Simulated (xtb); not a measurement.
**CH10SSi3 (SMILES [SiH3]C[SiH2]S[SiH3]) at GFN0-xTB**

Aim: the vertical singlet–triplet gap of CH10SSi3 at GFN0-xTB, from 2 runs. 

The results are computed with xtb 6.7.1.

16 further runs of the same task are left out: 16 set aside as unsound or not needed.

## (1) The system as given

CH10SSi3: 15 atoms, total charge 0, spin state singlet. SMILES: `[SiH3]C[SiH2]S[SiH3]`. Geometry: relaxed at GFN2-xTB. This is one conformer, not always the lowest.

Bond lengths: Si1–C2 1.906 Å, C2–Si3 1.894 Å, Si3–S4 2.156 Å, S4–Si5 2.138 Å, Si1–H6 1.467 Å, Si1–H7 1.463 Å, Si1–H8 1.462 Å, C2–H9 1.091 Å, C2–H10 1.090 Å, Si3–H11 1.464 Å, Si3–H12 1.455 Å, Si5–H13 1.459 Å, Si5–H14 1.460 Å, Si5–H15 1.451 Å. Some angles: Si1–C2–Si3 115.8°, C2–Si3–S4 111.3°, Si3–S4–Si5 104.1°, Si1–C2–H9 108.7°, Si1–C2–H10 108.8°, Si3–C2–H9 109.0°, Si3–C2–H10 108.0°, C2–Si1–H6 108.1°, C2–Si1–H7 109.0°, C2–Si1–H8 110.4°.

## (2) Energy and gradient at GFN0-xTB

The input, coord:

```
$coord
     -2.908534170195      1.529355352660      2.617365168913  si
      0.632113388687      0.944258349953      2.305617050133  c
      1.577373293486     -2.324911153866      1.194854931340  si
     -0.144186103309     -3.228804953797     -2.385590259728  s
      0.922413115952     -0.164103816663     -4.793819438428  si
     -3.281773977070      4.168962598059      3.378641338218  h
     -3.932727935220     -0.155977994327      4.555336001500  h
     -4.171834981769      1.102409529323      0.197646455375  h
      1.424570039049      2.346794182389      1.018184435948  h
      1.524083016772      1.278569798661      4.131697198882  h
      4.315737626159     -2.483931607253      0.832216488024  h
      0.649007540241     -4.335485264161      2.824913789181  h
     -0.337580674903      2.136203103061     -3.943310401518  h
      3.659851482824      0.155618946363     -4.660707130210  h
      0.071488339295     -0.968938173141     -7.273045627631  h
$end
```

Started as:

```
$ xtb coord --grad --json --gfn 0 | tee coord.out
```

Standard output, shortened:

```text
* xtb version 6.7.1
[...]
          :  # basis functions                  64          :
[...]
          :  # electrons                        32          :
[...]
 Zeroth order Hamiltonian       ...        0 min,  0.001 sec ( 12.070%)
[...]
         ::                     SUMMARY                     ::
         :::::::::::::::::::::::::::::::::::::::::::::::::::::
         :: total energy             -16.546726063196 Eh    ::
         :: gradient norm              0.028433387677 Eh/a0 ::
         :: HOMO-LUMO gap              4.864302539501 eV    ::
         ::.................................................::
         :: H0 energy                -16.594910183843 Eh    ::
         :: repulsion energy           0.168948983915 Eh    ::
         :: electrostat energy        -0.115386044820 Eh    ::
         :: -> Gsolv                   0.000000000000 Eh    ::
         ::    -> Gsasa                0.000000000000 Eh    ::
         ::    -> Gshift               0.000000000000 Eh    ::
         :: dispersion energy         -0.005378818448 Eh    ::
         :: short-range corr.          0.000000000000 Eh    ::
         :: add. restraining           0.000000000000 Eh    ::
         :: total charge               0.000000000000 e     ::
         :::::::::::::::::::::::::::::::::::::::::::::::::::::
[...]
        16        2.0000           -0.4251419             -11.5687 (HOMO)
        17                         -0.2463821              -6.7044 (LUMO)
[...]
     #   Z          covCN         q      C6AA      α(0)
     1  14          3.671     0.525   136.656    21.620
     2   6          3.598    -0.691    43.860     9.678
     3  14          3.641     0.518   137.110    21.673
     4  16          1.750    -0.279   150.381    20.677
     5  14          3.645     0.472   138.643    21.791
     6   1          0.917    -0.110     5.942     3.812
     7   1          0.918    -0.110     5.938     3.811
     8   1          0.919    -0.108     5.865     3.788
     9   1          0.924     0.166     1.290     1.776
    10   1          0.925     0.169     1.270     1.762
    11   1          0.918    -0.110     5.930     3.809
    12   1          0.920    -0.104     5.713     3.738
    13   1          0.919    -0.115     6.103     3.864
    14   1          0.919    -0.116     6.159     3.881
[...]
     #   Z sym  total        # sym  WBO       # sym  WBO       # sym  WBO
 ---------------------------------------------------------------------------
     1  14      3.788 --     2      0.955     6      0.891     7      0.890
                             8      0.889
     2   6      3.833 --     1      0.955     3      0.952    10      0.926
                             9      0.924
     3  14      3.928 --     2      0.952     4      0.944    11      0.879
                            12      0.878     5      0.111
     4  16      2.053 --     5      1.025     3      0.944
     5  14      3.817 --     4      1.025    14      0.887    15      0.887
                            13      0.886     3      0.111
     6   1      0.906 --     1      0.891
     7   1      0.909 --     1      0.890
     8   1      0.908 --     1      0.889
     9   1      0.984 --     2      0.924
[...]
          | TOTAL ENERGY              -16.546726063196 Eh   |
          | GRADIENT NORM               0.028433387677 Eh/α |
          | HOMO-LUMO GAP               4.864302539501 eV   |
           -------------------------------------------------
[...]
```

Standard error:

```text
normal termination of xtb
```

It took 0.025 s on 1 thread of Arm Neoverse V1, shared host.

## (3) The triplet

The input, xtb.inp:

```
$chrg 0
$spin 2
$end
```

The input, coord:

```
$coord angs
    -1.5391300     0.8093000     1.3850500  Si
     0.3345000     0.4996800     1.2200800  C
     0.8347100    -1.2302900     0.6322900  Si
    -0.0763000    -1.7086100    -1.2624000  S
     0.4881200    -0.0868400    -2.5367800  Si
    -1.7366400     2.2061200     1.7879000  H
    -2.0811100    -0.0825400     2.4105800  H
    -2.2076400     0.5833700     0.1045900  H
     0.7538500     1.2418700     0.5388000  H
     0.8065100     0.6765900     2.1864000  H
     2.2837900    -1.3144400     0.4403900  H
     0.3434400    -2.2942400     1.4948800  H
    -0.1786400     1.1304300    -2.0867100  H
     1.9367100     0.0823500    -2.4663400  H
     0.0378300    -0.5127400    -3.8487300  H
$end
```

Started as:

```
$ xtb --json --gfn 0 --grad --input xtb.inp -- coord > coord.out
```

Standard output, shortened:

```text
* xtb version 6.7.1
[...]
          :  # basis functions                  64          :
[...]
          :  # electrons                        32          :
[...]
 Zeroth order Hamiltonian       ...        0 min,  0.001 sec ( 11.995%)
[...]
         ::                     SUMMARY                     ::
         :::::::::::::::::::::::::::::::::::::::::::::::::::::
         :: total energy             -16.368257732930 Eh    ::
         :: gradient norm              0.046956066316 Eh/a0 ::
         :: HOMO-LUMO gap              0.097934164815 eV    ::
         ::.................................................::
         :: H0 energy                -16.416441853581 Eh    ::
         :: repulsion energy           0.168948983920 Eh    ::
         :: electrostat energy        -0.115386044820 Eh    ::
         :: -> Gsolv                   0.000000000000 Eh    ::
         ::    -> Gsasa                0.000000000000 Eh    ::
         ::    -> Gshift               0.000000000000 Eh    ::
         :: dispersion energy         -0.005378818448 Eh    ::
         :: short-range corr.          0.000000000000 Eh    ::
         :: add. restraining           0.000000000000 Eh    ::
         :: total charge               0.000000000000 e     ::
         :::::::::::::::::::::::::::::::::::::::::::::::::::::
[...]
        17        0.8692           -0.2463821              -6.7044 (HOMO)
        18        0.1308           -0.2427831              -6.6065 (LUMO)
[...]
          | TOTAL ENERGY              -16.368257732930 Eh   |
          | GRADIENT NORM               0.046956066316 Eh/α |
          | HOMO-LUMO GAP               0.097934164815 eV   |
           -------------------------------------------------
[...]
```

Standard error:

```text
normal termination of xtb
```

It took 0.03 s on 1 thread of Arm Neoverse V1, shared host.

## (4) What came out

At GFN0-xTB:

```
                                        quantity          value
                           singlet: total energy   -16.54673 Eh
                          singlet: dipole moment         3.13 D
                            singlet: HOMO energy      -11.57 eV
                            singlet: LUMO energy       -6.70 eV
                          singlet: HOMO–LUMO gap        4.86 eV
                      singlet: dispersion energy  -14.12 kJ/mol
               singlet: largest force on an atom     0.833 eV/Å
         singlet: mean polarisability (D4 model)    129.4 bohr³
                           triplet: total energy   -16.36826 Eh
                          triplet: dipole moment         2.75 D
            triplet: HOMO energy (partly filled)       -6.70 eV
                            triplet: LUMO energy       -6.61 eV
                      triplet: dispersion energy  -14.12 kJ/mol
               triplet: largest force on an atom     1.861 eV/Å
         triplet: mean polarisability (D4 model)    129.4 bohr³
vertical energy of the triplet above the singlet       4.856 eV
```

In words: The method runs without spin polarisation, so open shells lack the exchange term that lowers high spin: such gaps come out too high and can have the wrong sign. The largest force (singlet) is 0.83 eV/Å: the shape isn't a stationary point for this species at this level. At this shape the triplet lies 4.86 eV (112 kcal/mol) above the singlet.
